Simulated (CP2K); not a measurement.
**PM3 run of C2H8GaN (SMILES [CH3][Ga]([CH3])[NH2])**

Aim: the energy difference between two shapes of C2H8GaN at PM3, from 2 runs. 

The results are computed with CP2K 2026.2.

1 further run of the same task is left out (set aside as unsound or not needed).

### 1 The molecule

C2H8GaN: 12 atoms, total charge 0, spin state singlet. SMILES: `[CH3][Ga]([CH3])[NH2]`. The shape is that of a PBE0-D4/def2-TZVP optimisation.

Bond lengths: C1–Ga2 1.967 Å, Ga2–C3 1.967 Å, Ga2–N4 1.824 Å, C1–H5 1.091 Å, C1–H6 1.093 Å, C1–H7 1.093 Å, C3–H8 1.093 Å, C3–H9 1.091 Å, C3–H10 1.093 Å, N4–H11 1.006 Å, N4–H12 1.006 Å. Some angles: C1–Ga2–C3 126.1°, C1–Ga2–N4 117.0°, C3–Ga2–N4 117.0°, Ga2–C1–H5 111.8°, Ga2–C1–H6 110.6°, Ga2–C1–H7 110.6°, Ga2–C3–H8 110.6°, Ga2–C3–H9 111.7°, Ga2–C3–H10 110.6°, Ga2–N4–H11 124.2°.

### 2 The energy at PM3

Contents of molecule.inp:

```
&GLOBAL
  PROJECT molecule
  RUN_TYPE ENERGY
  PRINT_LEVEL MEDIUM
&END GLOBAL

&FORCE_EVAL
  METHOD QUICKSTEP
  &DFT
    &QS
      METHOD PM3
      EPS_DEFAULT 1.0E-10
      &SE
        &COULOMB
          CUTOFF [angstrom] 50
          RC_RANGE [angstrom] 0
        &END COULOMB
        &EXCHANGE
          CUTOFF [angstrom] 50
          RC_RANGE [angstrom] 0
        &END EXCHANGE
      &END SE
    &END QS
    &POISSON
      PERIODIC NONE
      POISSON_SOLVER ANALYTIC
    &END POISSON
    &SCF
      SCF_GUESS ATOMIC
      EPS_SCF 1.0E-06
      MAX_SCF 30
      &OT
        MINIMIZER DIIS
        PRECONDITIONER FULL_ALL
      &END OT
      &OUTER_SCF
        EPS_SCF 1.0E-06
        MAX_SCF 8
      &END OUTER_SCF
    &END SCF
    &PRINT
      &MOMENTS
        PERIODIC F
        REFERENCE COM
        MAX_MOMENT 1
      &END MOMENTS
      &MO_CUBES
        NLUMO 1
        NHOMO -1
        WRITE_CUBE F
      &END MO_CUBES
      &HIRSHFELD OFF
      &END HIRSHFELD
    &END PRINT
  &END DFT
  &SUBSYS
    &CELL
      ABC 16.4 16.7 15.3
      PERIODIC NONE
    &END CELL
    &COORD
      SCALED T
      C    0.45842378   0.60763174   0.45266667
      Ga   0.48389939   0.49427844   0.47430719
      C    0.57664939   0.45325449   0.54237255
      N    0.41511890   0.42030838   0.42678431
      H    0.40395427   0.61452994   0.41241176
      H    0.44850305   0.63926048   0.51430065
      H    0.50919817   0.63727246   0.41958824
      H    0.57494207   0.47635629   0.60918301
      H    0.57671646   0.38796707   0.54529412
      H    0.63429573   0.47279341   0.51354902
      H    0.36570427   0.43397904   0.39081699
      H    0.42174085   0.36073952   0.43342484
    &END COORD
  &END SUBSYS
&END FORCE_EVAL
```

Started as:

```sh
$ OMP_NUM_THREADS=1 cp2k.psmp -i molecule.inp > molecule.out 2>&1
```

The log of the run:

```text
CP2K| version string:                                       CP2K version 2026.2
[...]
 GLOBAL| Method name                                                        CP2K
[...]
 GLOBAL| Run type                                                         ENERGY
[...]
                             - Atoms:                                         12
[...]
                             - Spherical basis functions:                     24
[...]
 Number of electrons:                                                         24
[...]
     1 OT DIIS     0.15E+00    0.0     0.39293085       -16.9944775446 -1.70E+01
[...]
    28 OT DIIS     0.15E+00    0.0     0.00000073       -21.3729542802 -4.39E-10
  *** SCF run converged in    28 steps ***
  Core-core repulsion energy [eV]:                           1306.50307860581097
  Core Hamiltonian energy [eV]:                              -861.24942259410307
  Two-electron integral energy [eV]:                        -2053.68263815853061
  Electronic energy [eV]:                                   -1888.09074167336803
  Total energy [eV]:                                         -581.58766306755729
  Atomic reference energy [eV]:                               582.62019149663001
  Heat of formation [kcal/mol]:                                23.81067311294306
[...]
 SE_DIPOLE| Moment [Debye]          0.16102740       0.17411658       0.09972900
 SE_DIPOLE| Derivative [a.u.]       0.00000000       0.00000000       0.00000000
 *** WARNING in qs_scf_post_se.F:140 :: Printing of MO cube files not ***
 *** implemented for Semi-Empirical method.                           ***
 ENERGY| Total FORCE_EVAL ( QS ) energy [hartree]            -21.372954280214966
[...]
```

Run time: 0.56 s. Hardware: 1 thread of Arm Neoverse V2, shared host.

### 3 The distorted shape at the same level

Contents of mol.inp:

```
&GLOBAL
  PROJECT_NAME mol
  RUN_TYPE ENERGY
  PRINT_LEVEL MEDIUM
&END

&FORCE_EVAL
  METHOD QS
  &DFT
    &QS
      METHOD PM3
      EPS_DEFAULT 1.0E-10
      &SE
        &COULOMB
          CUTOFF [angstrom] 50
          RC_RANGE [angstrom] 0
        &END
        &EXCHANGE
          CUTOFF [angstrom] 50
          RC_RANGE [angstrom] 0
        &END
      &END
    &END
    &POISSON
      PERIODIC NONE
      POISSON_SOLVER ANALYTIC
    &END
    &SCF
      SCF_GUESS ATOMIC
      EPS_SCF 1.0E-06
      MAX_SCF 30
      &OT
        MINIMIZER DIIS
        PRECONDITIONER FULL_ALL
      &END
      &OUTER_SCF
        EPS_SCF 1.0E-06
        MAX_SCF 8
      &END
    &END
    &PRINT
      &MOMENTS
        PERIODIC F
        REFERENCE COM
        MAX_MOMENT 1
      &END
      &MO_CUBES
        NLUMO 1
        NHOMO -1
        WRITE_CUBE F
      &END
      &HIRSHFELD OFF
      &END
    &END
  &END
  &SUBSYS
    &CELL
      ABC 16.4 16.8 15
      PERIODIC NONE
    &END
    &COORD
      SCALED T
      C    0.45809665   0.61308631   0.46195703
      Ga   0.48664128   0.50160214   0.47344123
      C    0.56709427   0.45704488   0.53706590
      N    0.41514738   0.42671542   0.42866390
      H    0.39847982   0.62060060   0.40916790
      H    0.44834683   0.63528202   0.52587477
      H    0.50508024   0.64338220   0.40909923
      H    0.57390823   0.48204280   0.60017810
      H    0.57524518   0.39185565   0.54613523
      H    0.63273957   0.47519792   0.51911917
      H    0.36726043   0.44278952   0.39982190
      H    0.41666671   0.35661780   0.43008537
    &END
  &END
&END
```

Started as:

```sh
$ OMP_NUM_THREADS=1 cp2k.psmp mol.inp > mol.out
```

The log of the run:

```text
CP2K| version string:                                       CP2K version 2026.2
[...]
 GLOBAL| Method name                                                        CP2K
[...]
 GLOBAL| Run type                                                         ENERGY
[...]
                             - Atoms:                                         12
[...]
                             - Spherical basis functions:                     24
[...]
 Number of electrons:                                                         24
[...]
     1 OT DIIS     0.15E+00    0.0     0.40428834       -17.0236699666 -1.70E+01
[...]
     4 OT DIIS     0.15E+00    0.0     0.00000034       -21.3129362341 -1.08E-10
  *** SCF run converged in     4 steps ***
  Core-core repulsion energy [eV]:                           1312.33070969866094
  Core Hamiltonian energy [eV]:                              -860.17682077127461
  Two-electron integral energy [eV]:                        -2064.21675580811780
  Electronic energy [eV]:                                   -1892.28519867533328
  Total energy [eV]:                                         -579.95448897667245
  Atomic reference energy [eV]:                               582.62019149663001
  Heat of formation [kcal/mol]:                                61.47256533755516
[...]
 SE_DIPOLE| Moment [Debye]         -0.06827506      -0.30936383       0.18982397
 SE_DIPOLE| Derivative [a.u.]       0.00000000       0.00000000       0.00000000
 *** WARNING in qs_scf_post_se.F:140 :: Printing of MO cube files not ***
 *** implemented for Semi-Empirical method.                           ***
 ENERGY| Total FORCE_EVAL ( QS ) energy [hartree]            -21.312936234109923
[...]
```

Wall time 0.58 s (1 thread of Arm Neoverse V2, shared host).

### 4 What came out

At PM3:

| quantity | value |
| --- | --- |
| first shape: total energy | -21.37295 Eh |
| first shape: dipole moment | 0.26 D |
| first shape: heat of formation | 23.8 kcal/mol |
| distorted shape: total energy | -21.31294 Eh |
| distorted shape: dipole moment | 0.37 D |
| distorted shape: heat of formation | 61.5 kcal/mol |
| energy change with the atoms displaced | 1.633 eV |

**Reading.** With the atoms displaced the energy rises by 1.63 eV (158 kJ/mol). The first shape isn't relaxed at this level, so the change isn't measured from a minimum.
